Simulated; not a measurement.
**Te4Mo2 sheet: single point**

Aim: for Te4Mo2 sheet, 2 runs in a chain (single point).

Method: DFT LDA, spin-orbit coupling, plane waves, PAW, and further levels as typed in the inputs.

### 1 The structure to begin with

The structure is trigonal, space group P-3m1 (No. 164). The conventional cell has a = 3.520 Å, b = 3.520 Å, c = 28.605 Å, α = 90.00°, β = 90.00°, γ = 120.00°. Around Te (site symmetry 3m) lie 3 Mo at 2.72 Å. Mo (site symmetry 3m) is surrounded by 6 Te at 2.72 Å.

As a file:

```cif
data_structure
_symmetry_space_group_name_H-M 'P 1'
_symmetry_Int_Tables_number 1
_cell_length_a 3.5200
_cell_length_b 3.5200
_cell_length_c 28.6050
_cell_angle_alpha 90.000
_cell_angle_beta 90.000
_cell_angle_gamma 120.000
_cell_volume 306.94
loop_
_atom_site_label
_atom_site_type_symbol
_atom_site_fract_x
_atom_site_fract_y
_atom_site_fract_z
_atom_site_occupancy
Te1 Te 0.66667 0.33333 0.31463 1
Mo1 Mo 0.33333 0.66667 0.37791 1
Te2 Te 0.66667 0.33333 0.44118 1
Te3 Te 0.33333 0.66667 0.55882 1
Mo2 Mo 0.66667 0.33333 0.62209 1
Te4 Te 0.33333 0.66667 0.68537 1
```

### 2 Single point: Te4Mo2 sheet

input.yaml

```yaml
crystal:
  lattice:
    - [3.52, 0.0, 0.0]
    - [-1.76, 3.0484094213, 0.0]
    - [0.0, 0.0, 28.605]
  atoms:
    - { symbol: Te, position: [0.6666666667, 0.3333333333, 0.3146303094] }
    - { symbol: Mo, position: [0.3333333333, 0.6666666667, 0.3779059605] }
    - { symbol: Te, position: [0.6666666667, 0.3333333333, 0.4411816116] }
    - { symbol: Te, position: [0.3333333333, 0.6666666667, 0.5588183884] }
    - { symbol: Mo, position: [0.6666666667, 0.3333333333, 0.6220940395] }
    - { symbol: Te, position: [0.3333333333, 0.6666666667, 0.6853696906] }
  periodic: [true, true, false]
scf:
  occupations: { method: gaussian, width: 0.01 }
  n_extra_bands: 8
output:
  eigenvalues: true
  eigenstates:
    kpoints: [[0.333333, 0.333333, 0.0], [0.0, 0.0, 0.0]]
    top_band: c4
    e_range: [-2, 2]
  write_density: true
  write_potential: true
  elf: true
  volumetric_format: npy
kpoints:
  mp_grid: { grid: [12, 12, 1] }
hamiltonian:
  xc: lda
  pseudopotentials: { kind: paw_fr }
magnetization:
  noncollinear: true
  spin_orbit: true
```

Launch:

```console
$ dft run input.yaml --threads 4 --pin off --max-ram 12288MiB --backend cpu --events-out ev --progress --plain --runs-dir out
```

Standard output:

```text
Warning: crystal.periodic: the lattice vector that does not repeat stood 0.000° off the slab's normal, 28.605 Å along it as the deck builds it. The run solves the slab on a vector along the normal, 45.010 Å long, with every atom where it was (on the deck's vector they left 18.00 Å outside them, and the widest stretch free of ions among them is 3.37 Å). A fractional position that the run reports is one of the run's cell, which starts as this one, and not of the deck's: it goes into a deck with that cell's vectors. The slab on that cell runs as it stands in a deck that lists each atom with its symbol and moment, types crystal.periodic and leaves out crystal.checkpoint, crystal.saddle_side, crystal.structure_sha256, crystal.space_group, crystal.setting, crystal.reduce_to_primitive, crystal.supercell, crystal.defects and each atom's wyckoff. Where those keys changed the vectors of the plane, lay the indices of each lattice_plane and lattice_line anew on these rows. Along the normal they count this vector already. An outside_sphere can name other atoms there (type this run's as sites). In the order of the run's atom list the slab is: crystal.lattice: [[3.52, 0.0, 0.0], [-1.76, 3.0484094213, 0.0], [0.0, -0.0, 45.009999998452]]; position: [0.6666666666999999, 0.33333333330000003, 0.19995556544537949]; position: [0.3333333333, 0.6666666667, 0.24016885137690033]; position: [0.6666666666999999, 0.33333333330000003, 0.2803821373084211]; position: [0.3333333333, 0.6666666667, 0.3551433015048159]; position: [0.6666666666999999, 0.33333333330000003, 0.3953565874363366]; position: [0.3333333333, 0.6666666667, 0.43556987336785746];
Warning: RAYON_NUM_THREADS=4 ignored (pool sized by the plan → 4); use --threads N
crystal.periodic: the lattice vector that does not repeat stood 0.000° off the slab's normal, 28.605 Å along it as the deck builds it. The run solves the slab on a vector along the normal, 45.010 Å long, with every atom where it was (on the deck's vector they left 18.00 Å outside them, and the widest stretch free of ions among them is 3.37 Å). A fractional position that the run reports is one of the run's cell, which starts as this one, and not of the deck's: it goes into a deck with that cell's vectors. The slab on that cell runs as it stands in a deck that lists each atom with its symbol and moment, types crystal.periodic and leaves out crystal.checkpoint, crystal.saddle_side, crystal.structure_sha256, crystal.space_group, crystal.setting, crystal.reduce_to_primitive, crystal.supercell, crystal.defects and each atom's wyckoff. Where those keys changed the vectors of the plane, lay the indices of each lattice_plane and lattice_line anew on these rows. Along the normal they count this vector already. An outside_sphere can name other atoms there (type this run's as sites). In the order of the run's atom list the slab is: crystal.lattice: [[3.52, 0.0, 0.0], [-1.76, 3.0484094213, 0.0], [0.0, -0.0, 45.009999998452]]; position: [0.6666666666999999, 0.33333333330000003, 0.19995556544537949]; position: [0.3333333333, 0.6666666667, 0.24016885137690033]; position: [0.6666666666999999, 0.33333333330000003, 0.2803821373084211]; position: [0.3333333333, 0.6666666667, 0.3551433015048159]; position: [0.6666666666999999, 0.33333333330000003, 0.3953565874363366]; position: [0.3333333333, 0.6666666667, 0.43556987336785746];
scf.n_extra_bands = 8 over 92 filled bands (N_el = 92.0): the run solves 100 bands
Engine: dft, x86_64-unknown-linux-gnu
Pseudopotentials: kind: paw_fr
Pseudopotential: Te, paw_fr, valence charge 16, recommended cutoff 420 eV (normal), Te.paw#standard-fr
Pseudopotential: Mo, paw_fr, valence charge 14, recommended cutoff 420 eV (normal), Mo.paw#standard-fr
Functional definition: SPW92
  exchange = slater_x
  correlation = pw_c
non-collinear run that drives no moment, with spin-orbit: no starting moment large enough to seed its density (crystal.atoms[].spin), no starting occupations that ask for one, no magnetisation constraint and no magnetic field, so the semilocal B_xc is pinned to zero
Crystal: 6 atoms, lattice volume = 482.975 Å³
Basis set: ecut = 420 eV, 9373 PW (Γ)
Bands: 100, of which v1, the nominal top of the filled ones, is band 92 counted from 1 (91 counted from 0)
Symmetry: 12 space group operations + 12 with time reversal
Magnetic group: BNS 164.86 (UNI 1316), of the structure as read, at distance tolerance 7.8e-5 Å
k-points: 19 of 144
Projection manifold: j_resolved (fully-relativistic pseudo-atomic orbitals)
Non-local potential: Te, projectors of the file, l = 0: 2, l = 1: 4, l = 2: 4, l = 3: 4
Non-local potential: Mo, projectors of the file, l = 0: 3, l = 1: 4, l = 2: 4, l = 3: 2
PAW form: soft (Blöchl's): semilocal exchange-correlation on the pseudo side does not see the compensation charge
PAW frozen core: Te, regenerated for the run's functional, and the local potential with it (the file was generated under x = pbe(κ = 0.804, μ = 0.2195149727645171), c = pbe(β = 0.06672455060314922))
PAW frozen core: Mo, regenerated for the run's functional, and the local potential with it (the file was generated under x = pbe(κ = 0.804, μ = 0.2195149727645171), c = pbe(β = 0.06672455060314922))
PAW one-centre angular grid: Te, 590 points (default); XC on 64 Gauss nodes
PAW one-centre angular grid: Mo, 590 points (default); XC on 64 Gauss nodes
Initial density: superposition of atomic densities (neutral atoms: chi_scale 0, normalization atom)
Initial wavefunctions: pseudopotential atomic-orbital guess
Functional: x = slater, c = lda
SCF iter   1: F=—  HF=-37010.282094 eV  |F-HF|=—  |Δ(HF+E_count)|=         —  Δρ=2.89e-2  dr2=5.48e0  dr2_m=0.00e0 (ungated)  ethr=3.10e-3  |M|=0.00e0 ∫|m|=0.00e0 μB  |m|>n=0.0e0 m-floor=0.0e0 τ_xc=0.0e0  β_m=0.30  ⟨swp⟩=11.1  Hψ=6473  notcnv=0
preconditioner: auto → Resta (q_TF=auto, 2.070 Å⁻¹)  ε∞=3.4  [insulator: Δε(μ)=1.033 eV  Ē_g=6.552 eV  σ=0.010 eV  W_gap=1.00  n_scr=46 (ndim 8)  ℏωp=10.1 eV  f_vac=0.674  D(μ)=0.00/eV (n_scr^D=0)  ε∞_Penn≈3.4  vacuum switching on, ρ_ref=3.1e-3 e/Å³]
spin=Noncollinear: Resta preconditioning applied to the charge; magnetization (m_x, m_y, m_z) channels mix plain (no charge-response kernel on spin).
SCF iter   2: F=—  HF=-37009.175890 eV  |F-HF|=—  |Δ(HF+E_count)|=    1.11e0  Δρ=1.27e-2  dr2=1.77e0  dr2_m=0.00e0 (ungated)  ethr=3.10e-3  |M|=0.00e0 ∫|m|=0.00e0 μB  |m|>n=0.0e0 m-floor=0.0e0 τ_xc=0.0e0  β_m=0.35  ⟨swp⟩=3.3  Hψ=1856  notcnv=0  defer=54
SCF iter   3: F=—  HF=-37008.856058 eV  |F-HF|=—  |Δ(HF+E_count)|=   3.20e-1  Δρ=9.01e-3  dr2=4.61e-1  dr2_m=0.00e0 (ungated)  ethr=1.92e-3  |M|=0.00e0 ∫|m|=0.00e0 μB  |m|>n=0.0e0 m-floor=0.0e0 τ_xc=0.0e0  β_m=0.54  ⟨swp⟩=3.2  Hψ=1434  notcnv=0  defer=54
SCF iter   4: F=—  HF=-37008.704600 eV  |F-HF|=—  |Δ(HF+E_count)|=   1.51e-1  Δρ=2.16e-3  dr2=3.37e-2  dr2_m=0.00e0 (ungated)  ethr=5.01e-4  |M|=0.00e0 ∫|m|=0.00e0 μB  |m|>n=0.0e0 m-floor=0.0e0 τ_xc=0.0e0  β_m=0.69  ⟨swp⟩=3.2  Hψ=1881  notcnv=0  defer=54
SCF iter   5: F=—  HF=-37008.700123 eV  |F-HF|=—  |Δ(HF+E_count)|=   4.48e-3  Δρ=7.82e-4  dr2=1.40e-2  dr2_m=0.00e0 (ungated)  ethr=3.66e-5  |M|=0.00e0 ∫|m|=0.00e0 μB  |m|>n=0.0e0 m-floor=0.0e0 τ_xc=0.0e0  β_m=0.63  ⟨swp⟩=4.8  Hψ=2018  notcnv=0  defer=52
SCF iter   6: F=—  HF=-37008.699296 eV  |F-HF|=—  |Δ(HF+E_count)|=   8.28e-4  Δρ=3.90e-4  dr2=3.29e-3  dr2_m=0.00e0 (ungated)  ethr=1.52e-5  |M|=0.00e0 ∫|m|=0.00e0 μB  |m|>n=0.0e0 m-floor=0.0e0 τ_xc=0.0e0  β_m=0.61  ⟨swp⟩=3.7  Hψ=1436  notcnv=0  defer=48
SCF iter   7: F=—  HF=-37008.699043 eV  |F-HF|=—  |Δ(HF+E_count)|=   2.52e-4  Δρ=1.11e-4  dr2=1.44e-4  dr2_m=0.00e0 (ungated)  ethr=3.58e-6  |M|=0.00e0 ∫|m|=0.00e0 μB  |m|>n=0.0e0 m-floor=0.0e0 τ_xc=0.0e0  β_m=0.72  ⟨swp⟩=3.1  Hψ=1569  notcnv=0  defer=48
SCF iter   8: F=—  HF=-37008.699067 eV  |F-HF|=—  |Δ(HF+E_count)|=   2.38e-5  Δρ=2.78e-5  dr2=2.75e-5  dr2_m=0.00e0 (ungated)  ethr=1.56e-7  |M|=0.00e0 ∫|m|=0.00e0 μB  |m|>n=0.0e0 m-floor=0.0e0 τ_xc=0.0e0  β_m=0.82  ⟨swp⟩=3.6  Hψ=1684  notcnv=0  defer=48
SCF iter   9: F=—  HF=-37008.699168 eV  |F-HF|=—  |Δ(HF+E_count)|=   1.01e-4  Δρ=1.27e-5  dr2=2.85e-6  dr2_m=0.00e0 (ungated)  ethr=2.98e-8  |M|=0.00e0 ∫|m|=0.00e0 μB  |m|>n=0.0e0 m-floor=0.0e0 τ_xc=0.0e0  β_m=0.91  ⟨swp⟩=2.9  Hψ=1489  notcnv=0  defer=48
SCF iter  10: F=-37008.699169 eV  HF=-37008.699169 eV  |F-HF|=2.09e-8  |Δ(HF+E_count)|=   4.04e-7  Δρ=1.75e-6  dr2=4.23e-8  dr2_m=0.00e0 (ungated)  ethr=1.09e-10  |M|=0.00e0 ∫|m|=0.00e0 μB  |m|>n=0.0e0 m-floor=0.0e0 τ_xc=0.0e0  ⟨swp⟩=13.8  Hψ=5207  notcnv=0
SCF 1 converged in 10 iterations: F = -37008.699169 eV  dr2 = 4.23e-8
NSCF: frozen V_eff on 2 k-points
WARN: The output density's exchange-correlation potential varies sharply where the density is thin. Do not read a vacuum level from v_tot or v_xc, or from such a field of the output density. On a cell that repeats whose density bears no net charge and no dipole along the vacuum's axis use v_es (v_loc + v_h of the components); under efield.dipole_correction with no amplitude use v_es + v_field, which holds any external_charges[].barrier, or the levels of the report's work_function block, which leave it out; under a non-zero efield.amplitude the vacuum is tilted and has no level; on a cell that repeats and bears such a dipole with no correction it is tilted too, and efield.dipole_correction with no amplitude gives each side of its ramp a level where efield: is served; in a cell that repeats whose density bears a net charge (total_charge, or a fill off its count) it is curved and has none; of a slab under crystal.periodic whose density bears no net charge use v_es, which has a level on each side, short of where the two are joined; of another it falls or rises all the way out and has none; of a slab beside external_charges read slab_vacuum_level instead, which it has where they leave it neutral. The grid or the basis barely resolves most such structure, and the values can differ between equally converged runs; as a rule a tighter scf.convergence.dr2_threshold does not remove it. Where the density itself ripples (under the LDA too) a higher basis.ecutwfc lessens it. The files hold the spikes' plane waves up to the density's cutoff. Files: v_tot_of_output_density and the like, and their columns of v_z.tsv (output.write_potential); v_xc_of_output_density and the like, and their columns of v_comp_z.tsv (output.write_potential_components). Measured: with its Gaussian average of σ = 0.25 Å subtracted twice, the exchange-correlation potential is over 0.1 eV at 328 of the grid points where the equally averaged density (valence and model cores) is under 1e-3 e/Å³, and 0.286 eV at the most among them, at an averaged density of 3.1e-7 e/Å³. The input density's (outcome.potential() and, of a run that writes arrays, v_tot and v_xc) is over 0.1 eV, so measured, at 319 points of its own thin density, 0.304 eV at the most. See output.write_potential in the manual, Limitations
SCF converged after 10 iterations
Magnetization: |M| = 0.0000 μB,  M = (+0.0000, +0.0000, +0.0000) μB
Absolute magnetization: 0.0000 μB (∫|m|)
  site 0: m = (+0.0000, +0.0000, +0.0000) μB, |m| = 0.0000 μB  (R = 1.12 Å)
  site 1: m = (+0.0000, +0.0000, +0.0000) μB, |m| = 0.0000 μB  (R = 1.12 Å)
  site 2: m = (+0.0000, +0.0000, +0.0000) μB, |m| = 0.0000 μB  (R = 1.12 Å)
  site 3: m = (+0.0000, +0.0000, +0.0000) μB, |m| = 0.0000 μB  (R = 1.12 Å)
  site 4: m = (+0.0000, +0.0000, +0.0000) μB, |m| = 0.0000 μB  (R = 1.12 Å)
  site 5: m = (+0.0000, +0.0000, +0.0000) μB, |m| = 0.0000 μB  (R = 1.12 Å)
Free energy (F): -37008.699169 eV
Harris-Foulkes:  -37008.699169 eV  (|F-HF|=2.09e-8)
Internal energy: -37008.699169 eV  (E = F + TS)
E sigma→0 (E₀):  -37008.699169 eV
Fermi energy:    -4.511789 eV
--- Per-component energies (eV) ---
  E_band       = -2736.841708
  E_kinetic    = 1614.564855
  E_local      = -494801.807856  (includes V_loc(G=0)·N_el)
  E_nonlocal   = -919.412746
  E_hartree    = 247038.591256
  E_xc         = -861.922723
  E_vxc        = -878.745607  (∫ρ·V_xc dr)
  E_paw        = -24234.461653  (= ΣΔE_a)
  E_vpaw       = -1828.529562  (= ΣTr[D̂ρ^β])
  E_aug_tail   = -0.000662  (compensation charges beyond the density's cutoff)
  E_ewald      = 235152.058490
  E_core_change = 3.691871  (= ΣΔE_core)
  E_smearing   = -0.000000  (= −TS)
  E_closure    = -0.000000  (closes the sum)
  Σ components = -37008.699169   (vs F -37008.699169, Δ=0.00e0)
--- Band table (eV; the first three rows and the last of 19) ---
  k-point 0: bands = ["-65.6036", "-65.6036", "-65.6036", "-65.6036", "-42.3164", "-42.3164", "-42.3163", "-42.3163", "-42.3049", "-42.3049", "-42.3049", "-42.3049", "-42.2702", "-42.2702", "-42.2690", "-42.2690", "-42.2509", "-42.2509", "-42.2508", "-42.2508", "-41.4972", "-41.4972", "-41.4972", "-41.4972", "-40.8494", "-40.8494", "-40.8493", "-40.8493", "-40.8339", "-40.8339", "-40.8339", "-40.8339", "-40.8151", "-40.8151", "-40.8140", "-40.8140", "-40.7952", "-40.7952", "-40.7950", "-40.7950", "-40.7851", "-40.7851", "-40.7837", "-40.7837", "-40.7635", "-40.7635", "-40.7634", "-40.7634", "-38.9874", "-38.9874", "-38.9874", "-38.9874", "-38.8799", "-38.8799", "-38.8799", "-38.8799", "-17.9074", "-17.9074", "-17.7316", "-17.7316", "-16.9974", "-16.9974", "-16.7478", "-16.7478", "-10.5295", "-10.5295", "-9.8495", "-9.8495", "-7.5931", "-7.5931", "-6.8717", "-6.8717", "-6.7279", "-6.7279", "-6.7109", "-6.7109", "-6.7042", "-6.7042", "-6.2886", "-6.2886", "-6.1585", "-6.1585", "-6.0859", "-6.0859", "-5.8298", "-5.8298", "-5.8133", "-5.8133", "-5.6917", "-5.6917", "-4.9987", "-4.9987", "-2.3827", "-2.3827", "-2.3080", "-2.3080", "-2.0831", "-2.0831", "-1.9510", "-1.9510"]
  k-point 1: bands = ["-65.6030", "-65.6030", "-65.6030", "-65.6030", "-42.3160", "-42.3160", "-42.3159", "-42.3159", "-42.3047", "-42.3047", "-42.3047", "-42.3047", "-42.2699", "-42.2699", "-42.2687", "-42.2687", "-42.2511", "-42.2511", "-42.2508", "-42.2508", "-41.5015", "-41.5015", "-41.5013", "-41.5013", "-40.8512", "-40.8512", "-40.8470", "-40.8470", "-40.8364", "-40.8364", "-40.8324", "-40.8324", "-40.8138", "-40.8138", "-40.8128", "-40.8128", "-40.7949", "-40.7949", "-40.7946", "-40.7946", "-40.7859", "-40.7859", "-40.7802", "-40.7802", "-40.7652", "-40.7652", "-40.7602", "-40.7602", "-38.9870", "-38.9870", "-38.9870", "-38.9870", "-38.8860", "-38.8860", "-38.8860", "-38.8860", "-17.8105", "-17.8105", "-17.6353", "-17.6353", "-16.9273", "-16.9273", "-16.6826", "-16.6826", "-10.4238", "-10.4238", "-9.7463", "-9.7463", "-7.6706", "-7.6706", "-7.0349", "-7.0349", "-6.9364", "-6.9364", "-6.7345", "-6.7345", "-6.6459", "-6.6459", "-6.5497", "-6.5497", "-6.1969", "-6.1969", "-6.1460", "-6.1460", "-5.8860", "-5.8860", "-5.7970", "-5.7970", "-5.6430", "-5.6430", "-5.0335", "-5.0335", "-2.5641", "-2.5641", "-2.5110", "-2.5110", "-2.4158", "-2.4158", "-2.3307", "-2.3307"]
  k-point 2: bands = ["-65.6013", "-65.6013", "-65.6013", "-65.6013", "-42.3149", "-42.3149", "-42.3148", "-42.3148", "-42.3039", "-42.3039", "-42.3038", "-42.3038", "-42.2692", "-42.2692", "-42.2680", "-42.2680", "-42.2514", "-42.2514", "-42.2507", "-42.2507", "-41.5131", "-41.5131", "-41.5127", "-41.5127", "-40.8519", "-40.8519", "-40.8447", "-40.8447", "-40.8381", "-40.8381", "-40.8315", "-40.8315", "-40.8119", "-40.8119", "-40.8108", "-40.8108", "-40.7942", "-40.7942", "-40.7924", "-40.7924", "-40.7858", "-40.7858", "-40.7735", "-40.7735", "-40.7654", "-40.7654", "-40.7555", "-40.7555", "-38.9866", "-38.9866", "-38.9866", "-38.9866", "-38.9019", "-38.9019", "-38.9019", "-38.9019", "-17.5283", "-17.5283", "-17.3558", "-17.3558", "-16.7233", "-16.7233", "-16.4937", "-16.4937", "-10.1305", "-10.1305", "-9.4665", "-9.4665", "-7.9089", "-7.9089", "-7.5847", "-7.5847", "-7.5021", "-7.5021", "-7.1917", "-7.1917", "-6.4943", "-6.4943", "-6.4702", "-6.4702", "-6.4270", "-6.4270", "-6.3997", "-6.3997", "-6.0579", "-6.0579", "-5.8359", "-5.8359", "-5.6741", "-5.6741", "-5.3131", "-5.3131", "-3.1896", "-3.1896", "-3.0784", "-3.0784", "-2.9381", "-2.9381", "-2.7791", "-2.7791"]
  k-point 18: bands = ["-65.5932", "-65.5932", "-65.5932", "-65.5932", "-42.3146", "-42.3146", "-42.3091", "-42.3091", "-42.2982", "-42.2982", "-42.2969", "-42.2969", "-42.2697", "-42.2697", "-42.2667", "-42.2667", "-42.2494", "-42.2494", "-42.2476", "-42.2476", "-41.5734", "-41.5734", "-41.5597", "-41.5597", "-40.8402", "-40.8402", "-40.8387", "-40.8387", "-40.8303", "-40.8303", "-40.8292", "-40.8292", "-40.8216", "-40.8216", "-40.8017", "-40.8017", "-40.7981", "-40.7981", "-40.7874", "-40.7874", "-40.7720", "-40.7720", "-40.7703", "-40.7703", "-40.7475", "-40.7475", "-40.7347", "-40.7347", "-39.0014", "-39.0014", "-38.9844", "-38.9844", "-38.9693", "-38.9693", "-38.9643", "-38.9643", "-15.5037", "-15.5037", "-15.4678", "-15.4678", "-15.2940", "-15.2940", "-15.2907", "-15.2907", "-9.8681", "-9.8681", "-9.7399", "-9.7399", "-9.5086", "-9.5086", "-9.3729", "-9.3729", "-9.1323", "-9.1323", "-8.7790", "-8.7790", "-8.5839", "-8.5839", "-8.1898", "-8.1898", "-7.8327", "-7.8327", "-7.7386", "-7.7386", "-6.8696", "-6.8696", "-6.8196", "-6.8196", "-5.2425", "-5.2425", "-4.9913", "-4.9913", "-3.9838", "-3.9838", "-3.9489", "-3.9489", "-3.5363", "-3.5363", "-3.0215", "-3.0215"]
```

It took 49 s on 4 threads of Intel Xeon 6975P-C (Granite Rapids), shared host; peak memory 3.8 GiB.

Density in a lattice plane of the grid's cell (edges 3.52 and 45.01 Å, at 0.333 of the third edge), which holds Te and Mo.

Ten even steps from ' ' (0.00 e/Å³) to '@' (17.10 e/Å³):
```
            
            
            
            
            
            
            
            
            
            
            
      ::--::
            
            
            
      ::@@::
            
            
            
            
```
Columns run along the first of these edges and rows up along the second, over one cell in 6 and 20 even steps from the bottom left corner. Atoms in the plane (fractional): Te at (0.67, 0.20), Te at (0.67, 0.28), Mo at (0.67, 0.40).

ELF in the same plane.

Ten even steps from ' ' (0.00) to '@' (0.72):
```
            
            
            
            
            
            
            
            
            
            
%%@@%%::  ::
::==::@@**@@
######==..==
##..##@@%%@@
::::::++++++
##--##--==--
..  ..**%%**
            
            
            
```
Columns run along the first of these edges and rows up along the second, over one cell in 6 and 20 even steps from the bottom left corner. Atoms in the plane (fractional): Te at (0.67, 0.20), Te at (0.67, 0.28), Mo at (0.67, 0.40).

Both are smooth fields of the valence electrons: close to the nuclei they are not physical.

The highest ELF values outside the cores: 0.86 beside Te, off the lines to its neighbours, 1.5 Å from Te; 0.64 on the Te–Mo line, 1.2 Å from Te.

[end of part 1 of 2]
